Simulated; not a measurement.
# AlClFH2N: molecular dynamics, part 2 of 2

Aim: follow the molecule's vibrations and see whether its bonds hold. The start is relaxed first. Runs: 150 steps of 0.5 fs at constant energy, with velocities drawn for 1500 K; 150 steps of 0.5 fs under a Langevin thermostat at 500 K.

RKS B3LYP-D4/def2-SVP. The steps go on from the part before.

**7. Run 2**

150 steps of 0.5 fs under a Langevin thermostat at 500 K, from the relaxed start.

File input.yaml:

```yaml
crystal:
  periodic: [false, false, false]
  atoms:
    - { symbol: Al, position_ang: [0.027418, -0.008052, 0.059836] }
    - { symbol: "N", position_ang: [0.010588, 0.001629, 1.813147] }
    - { symbol: H, position_ang: [-0.827598, -0.051117, 2.383338] }
    - { symbol: H, position_ang: [0.837522, 0.060853, 2.398468] }
    - { symbol: Cl, position_ang: [1.819818, 0.106096, -1.013508] }
    - { symbol: F, position_ang: [-1.400049, -0.109409, -0.781281] }
basis:
  gaussian: { orbitals: def2-SVP }
hamiltonian:
  xc: b3lyp
  dispersion: d4
md:
  timestep: 0.5
  n_steps: 150
  ensemble: nvt_langevin
  temperature: 500.0
  initial_velocities: maxwell_boltzmann
  seed: 652281
  friction: 0.01
```

Run with:

```bash
> dft run input.yaml --threads 1 --pin off --max-ram 2048MiB --backend cpu --events-out ev --progress --plain --runs-dir out
```

Output, shortened:

```text
Warning: RAYON_NUM_THREADS=1 ignored (pool sized by the plan → 1); use --threads N
[...]
Functional definition: B3LYP
[...]
739 factors; integrals over basis functions are off by at most 4.7e-4 eV
[...]
mean field -23355.64319869 eV, -858.3040565283 hartree, gradient 4.9e-5 eV, S^2 0.000000; 0 other end points of the search recorded, 0 dependent functions left out
[...]
reference -23355.64342492 eV, -858.3040648422 hartree; 24, 24 occupied and 50, 50 virtual orbitals, 739 factors
md step     0: t =     0.00 fs  T =   416.7 K  F+E_penalty+E_count = -23355.82737168 eV  E_kin = 0.323150 eV  (25 SCF iters)
[...]
md step    19: t =     9.50 fs  T =   298.9 K  F+E_penalty+E_count = -23355.69188685 eV  E_kin = 0.231850 eV  (29 SCF iters, 3 dispersion substeps)
[...]
md step    38: t =    19.00 fs  T =   293.4 K  F+E_penalty+E_count = -23355.65206690 eV  E_kin = 0.227556 eV  (23 SCF iters, 3 dispersion substeps)
[...]
md step    57: t =    28.50 fs  T =   168.6 K  F+E_penalty+E_count = -23355.52584237 eV  E_kin = 0.130747 eV  (23 SCF iters, 3 dispersion substeps)
[...]
md step    74: t =    37.00 fs  T =   409.1 K  F+E_penalty+E_count = -23355.62554999 eV  E_kin = 0.317278 eV  (29 SCF iters, 3 dispersion substeps)
md step    75: t =    37.50 fs  T =   436.9 K  F+E_penalty+E_count = -23355.63437630 eV  E_kin = 0.338876 eV  (29 SCF iters, 3 dispersion substeps)
```

**8. The output, continued: dynamics from the start**

Output, continued, shortened:

```text
md step    76: t =    38.00 fs  T =   464.9 K  F+E_penalty+E_count = -23355.64288787 eV  E_kin = 0.360541 eV  (30 SCF iters, 3 dispersion substeps)
[...]
md step    94: t =    47.00 fs  T =   328.6 K  F+E_penalty+E_count = -23355.61587638 eV  E_kin = 0.254820 eV  (24 SCF iters, 3 dispersion substeps)
[...]
md step   112: t =    56.00 fs  T =   471.4 K  F+E_penalty+E_count = -23355.68202963 eV  E_kin = 0.365561 eV  (28 SCF iters, 3 dispersion substeps)
[...]
md step   130: t =    65.00 fs  T =   372.8 K  F+E_penalty+E_count = -23355.48466103 eV  E_kin = 0.289141 eV  (28 SCF iters, 3 dispersion substeps)
[...]
md step   148: t =    74.00 fs  T =   562.4 K  F+E_penalty+E_count = -23355.62454055 eV  E_kin = 0.436141 eV  (28 SCF iters, 3 dispersion substeps)
[...]
md step   149: t =    74.50 fs  T =   509.2 K  F+E_penalty+E_count = -23355.61409311 eV  E_kin = 0.394932 eV  (28 SCF iters, 3 dispersion substeps)
[...]
md step   150: t =    75.00 fs  T =   512.9 K  F+E_penalty+E_count = -23355.61104186 eV  E_kin = 0.397802 eV  (26 SCF iters, 3 dispersion substeps)
Total energy: -23355.61127135 eV, -858.3028832203 hartree
Atom 0 at     0.097701     0.266097     0.042215 Å, force     0.161421    -0.257358     0.658224 eV/Å
Atom 1 at     0.198569     0.210459     1.821795 Å, force    -1.625513    -1.047733     0.128559 eV/Å
Atom 2 at    -0.435867    -0.307531     2.486922 Å, force     0.750447     0.904077    -1.126516 eV/Å
Atom 3 at     0.898103     0.682179     2.356274 Å, force     0.709172     0.269225     0.349320 eV/Å
Atom 4 at     1.863665     0.035576    -1.057552 Å, force     0.013039     0.160411    -0.104065 eV/Å
Atom 5 at    -1.319384     0.355874    -0.817132 Å, force    -0.008566    -0.028623     0.094477 eV/Å
Dipole moment:     0.021548     0.037955     0.552558 e Å
```

It took 5.9 min on 1 thread of Arm Neoverse V1, shared host; peak memory 0.13 GiB.

**9. The trajectory**

The trajectory, every 6 steps (energies from step 0):

| time (fs) | T (K) | potential energy change (meV/atom) |
| --- | --- | --- |
| 0.0 | 417 | 0.0 |
| 3.0 | 392 | 6.2 |
| 6.0 | 330 | 16.5 |
| 9.0 | 298 | 22.8 |
| 12.0 | 303 | 24.3 |
| 15.0 | 339 | 23.3 |
| 18.0 | 323 | 27.0 |
| 21.0 | 261 | 35.6 |
| 24.0 | 214 | 44.9 |
| 27.0 | 178 | 51.0 |
| 30.0 | 201 | 48.6 |
| 33.0 | 240 | 42.2 |
| 36.0 | 373 | 36.2 |
| 39.0 | 455 | 28.7 |
| 42.0 | 390 | 28.6 |
| 45.0 | 356 | 32.5 |
| 48.0 | 329 | 34.1 |
| 51.0 | 336 | 30.9 |
| 54.0 | 416 | 23.9 |
| 57.0 | 401 | 25.3 |
| 60.0 | 540 | 33.6 |
| 63.0 | 426 | 47.7 |
| 66.0 | 370 | 55.9 |
| 69.0 | 489 | 41.6 |
| 72.0 | 552 | 29.2 |
| 75.0 | 513 | 36.1 |

time (fs), T (K) and a bar:
```
      0.0        417 ####################
      3.5        374 ################
      6.5        304 ##########
     10.0        297 #########
     13.0        340 #############
     16.5        261 ######
     19.5        295 #########
     23.0        214 #
     26.0        199 
     29.5        201 
     32.5        213 #
     36.0        373 ################
     39.0        455 ########################
     42.5        397 ##################
     45.5        352 ##############
     49.0        333 ############
     52.0        378 #################
     55.5        423 #####################
     58.5        522 ##############################
     62.0        486 ###########################
     65.0        373 ################
     68.5        486 ###########################
     71.5        500 ############################
     75.0        513 #############################
```

**10. Snapshots as a file**

Positions (Å) and forces (eV/Å):

```xyz
6
time_fs=9.5 T=299 dE=0.1355
Al   -0.019   -0.020    0.059    2.530    0.215    1.171
N     0.060    0.059    1.822    0.228   -0.376    0.089
H    -0.738    0.185    2.439    0.026   -0.070   -0.029
H     0.862   -0.307    2.352   -0.389    0.366   -0.280
Cl    1.813    0.076   -1.012   -0.410   -0.107    0.183
F    -1.381   -0.065   -0.772   -1.985   -0.028   -1.134
6
time_fs=19.0 T=293 dE=0.1753
Al    0.012   -0.021    0.080   -0.716    0.379   -0.526
N     0.106    0.071    1.825    0.384   -0.451   -0.395
H    -0.556    0.380    2.511   -0.458    0.041    0.325
H     0.794   -0.556    2.232    0.153    0.190    0.361
Cl    1.785    0.058   -1.012    0.150   -0.163   -0.135
F    -1.419   -0.007   -0.802    0.487    0.004    0.369
6
time_fs=28.0 T=159 dE=0.3039
Al    0.047    0.004    0.082   -2.582    0.400   -1.196
N     0.145    0.053    1.816    0.410   -0.511    0.793
H    -0.408    0.446    2.567   -0.408    0.062   -0.172
H     0.849   -0.545    2.255    0.053    0.265   -0.113
Cl    1.780    0.052   -1.011    0.674   -0.157   -0.505
F    -1.451    0.062   -0.820    1.853   -0.059    1.193
6
time_fs=37.5 T=437 dE=0.1930
Al    0.053    0.057    0.062   -1.799    0.054    0.315
N     0.185    0.031    1.842   -0.391    0.259   -0.428
H    -0.461    0.529    2.468    0.414   -0.516   -0.175
H     1.030   -0.304    2.312   -0.354    0.303   -0.045
Cl    1.788    0.040   -1.017    0.810   -0.109   -0.631
F    -1.424    0.113   -0.817    1.319    0.009    0.965
6
time_fs=47.0 T=329 dE=0.2115
Al    0.025    0.122    0.025    1.208   -0.245    2.056
N     0.212    0.029    1.845   -0.881    0.945   -0.703
H    -0.491    0.554    2.400    0.429   -0.616   -0.263
H     1.113    0.128    2.327   -0.242   -0.115   -0.416
Cl    1.808    0.029   -1.026    0.360   -0.043   -0.406
F    -1.375    0.171   -0.808   -0.874    0.074   -0.270
6
time_fs=56.0 T=471 dE=0.1453
Al    0.036    0.183    0.055    0.683   -0.346   -0.288
N     0.213    0.073    1.802   -1.155    0.661    0.269
H    -0.549    0.402    2.430    0.906   -0.396   -0.374
H     1.124    0.397    2.106    0.101   -0.046    0.477
Cl    1.827    0.033   -1.036   -0.054    0.067   -0.026
F    -1.357    0.224   -0.818   -0.480    0.060   -0.058
6
time_fs=65.5 T=361 dE=0.3427
Al    0.075    0.237    0.092   -1.089   -0.371   -3.905
N     0.213    0.130    1.757   -0.992    0.021    3.299
H    -0.494    0.013    2.521    0.866    0.201   -1.049
H     1.004    0.656    2.101    0.426   -0.078    0.551
Cl    1.852    0.031   -1.052   -0.329    0.223    0.211
F    -1.367    0.277   -0.831    1.118    0.005    0.893
6
time_fs=75.0 T=513 dE=0.2163
Al    0.098    0.266    0.042    0.161   -0.257    0.658
N     0.199    0.210    1.822   -1.625   -1.048    0.129
H    -0.436   -0.307    2.487    0.750    0.904   -1.127
H     0.898    0.682    2.356    0.709    0.269    0.349
Cl    1.864    0.036   -1.058    0.013    0.160   -0.104
F    -1.319    0.356   -0.817   -0.009   -0.029    0.095
```

Reading of run 2. Against a set 500 K the second half averages 437 K with a spread of 73 K. No bond forms or breaks.

**11. Results**

The summary covers parts 1 to 2.

```
                                 quantity                                    value
                  relaxation of the start                  7 moves, 0.613 eV lower
                            run 1: length                      150 steps of 0.5 fs
  run 1: temperature, first and last step                           1500 and 536 K
          run 1: temperature, second half            mean 680 K, from 175 to 999 K
     run 1: potential energy, second half  +71 meV/atom from this run's first step
run 1: largest change of the total energy                            0.54 meV/atom
            run 1: bonds formed or broken                                        0
                            run 2: length                      150 steps of 0.5 fs
  run 2: temperature, first and last step                            417 and 513 K
          run 2: temperature, second half            mean 437 K, from 301 to 604 K
     run 2: potential energy, second half  +35 meV/atom from this run's first step
            run 2: bonds formed or broken                                        0
```

Mean temperatures of the second halves: 680 K, 437 K. No bond formed or broke in any run. A run of 75 fs with 6 atoms shows the motion but fixes no equilibrium value. The nuclei move classically, without zero-point motion, which matters most for hydrogen.
